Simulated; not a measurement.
# TaF3: the cost of one run

Computed with an electronic-structure code through its Python package. Level of theory: DFT PBE, plane waves, PAW.

### Step 1. The system

The structure is cubic, space group Pm-3m (No. 221). The conventional cell has a = 4.167 Å, b = 4.167 Å, c = 4.167 Å, α = 90.00°, β = 90.00°, γ = 90.00°. Ta (site symmetry m-3m) is surrounded by 6 F at 2.08 Å. Around F (site symmetry 4/mmm) lie 2 Ta at 2.08 Å.

No structure file is read: the coordinates are typed or built in the script.

### Step 2. The script

Contents of drho.py:

```python
import argparse

import dft as az
import numpy as np

parser = argparse.ArgumentParser(description="Density difference of TaF3 against its sublattices.")
parser.add_argument("--occupations", default="Fermi-Dirac", help="how the bands are filled")
parser.add_argument("--ecut", type=float, required=True, help="plane-wave cutoff (eV)")
parser.add_argument("--kmesh", type=int, nargs=3, default=[6, 6, 6], help="k-point sampling")
args = parser.parse_args()

VECTORS = np.array([
    [4.166646, 0.0, 0.0],
    [0.0, 4.166646, 0.0],
    [0.0, 0.0, 4.166646],
])
SITES = [
    ("Ta", [0.0, 0.0, 0.0]),
    ("F", [0.0, 0.5, 0.0]),
    ("F", [0.5, 0.0, 0.0]),
    ("F", [0.0, 0.0, 0.5]),
]


def build(cell):
    crystal = az.Crystal(lattice=az.Lattice.of(cell))
    for symbol, position in SITES:
        crystal = crystal.atom(symbol, position)
    return crystal


def main() -> None:
    def solve(crystal):
        return (
            crystal.calculation()
            .functional(az.Functional.PBE)
            .occupations(args.occupations)
            .basis(args.ecut, grid_basis="typed")
            .kpoints(*args.kmesh)
            .density()
            .run(threads=1)
        )


    whole = solve(build(VECTORS))
    difference = whole.density().channels[0].density_e_per_ang3.copy()
    binding = whole.report["free_energy_ev"]
    for element in ["Ta", "F"]:
        part = az.Crystal(lattice=az.Lattice.of(VECTORS))
        for symbol, position in SITES:
            if symbol == element:
                part = part.atom(symbol, position)
        alone = solve(part)
        difference -= alone.density().channels[0].density_e_per_ang3
        binding -= alone.report["free_energy_ev"]
        print(f"{element} sublattice: {alone.report['n_electrons']:g} electrons, {alone.report['n_iterations']} iterations")

    voxel = abs(np.linalg.det(VECTORS)) / difference.size
    print(f"energy of the crystal less its unpolarised sublattices: {binding / len(SITES):.4f} eV/atom")
    print(f"net charge of the difference {difference.sum() * voxel:.5f} e, charge rearranged {0.5 * np.abs(difference).sum() * voxel:.3f} e")
    print(f"extremes {difference.min():.4f} and {difference.max():.4f} e/A^3")
    for (symbol, position) in SITES:
        index = tuple(int(round(p * n)) % n for p, n in zip(position, difference.shape))
        print(f"  change of the pseudo-density at the grid point nearest {symbol}: {difference[index]:+.4f} e/A^3")
    profile = difference.mean(axis=(0, 1))
    print("planar mean along the third vector:", np.round(profile[:: max(len(profile) // 12, 1)], 4))


if __name__ == "__main__":
    main()
```

### Step 3. The calls as engine input

The package turns the script's settings into the engine's input (first run):

```yaml
crystal:
  lattice:
    - [4.166646, 0.0, 0.0]
    - [0.0, 4.166646, 0.0]
    - [0.0, 0.0, 4.166646]
  atoms:
    - { symbol: Ta, position: [0.0, 0.0, 0.0] }
    - { symbol: F, position: [0.0, 0.5, 0.0] }
    - { symbol: F, position: [0.5, 0.0, 0.0] }
    - { symbol: F, position: [0.0, 0.0, 0.5] }
basis:
  ecutwfc: 460.0
  fft_grid_basis: typed
kpoints:
  mp_grid:
    grid: [6, 6, 6]
hamiltonian:
  xc: pbe
scf:
  occupations:
    method: fermi_dirac
output:
  write_density: true
```

### Step 4. The run

Command:

```sh
python drho.py --ecut 460.0
```

**Question.** How long does this script take on 1 thread of Arm Neoverse V2, shared host, and how much memory does it need?

About 3.1 s, with a peak of 0.38 GiB.
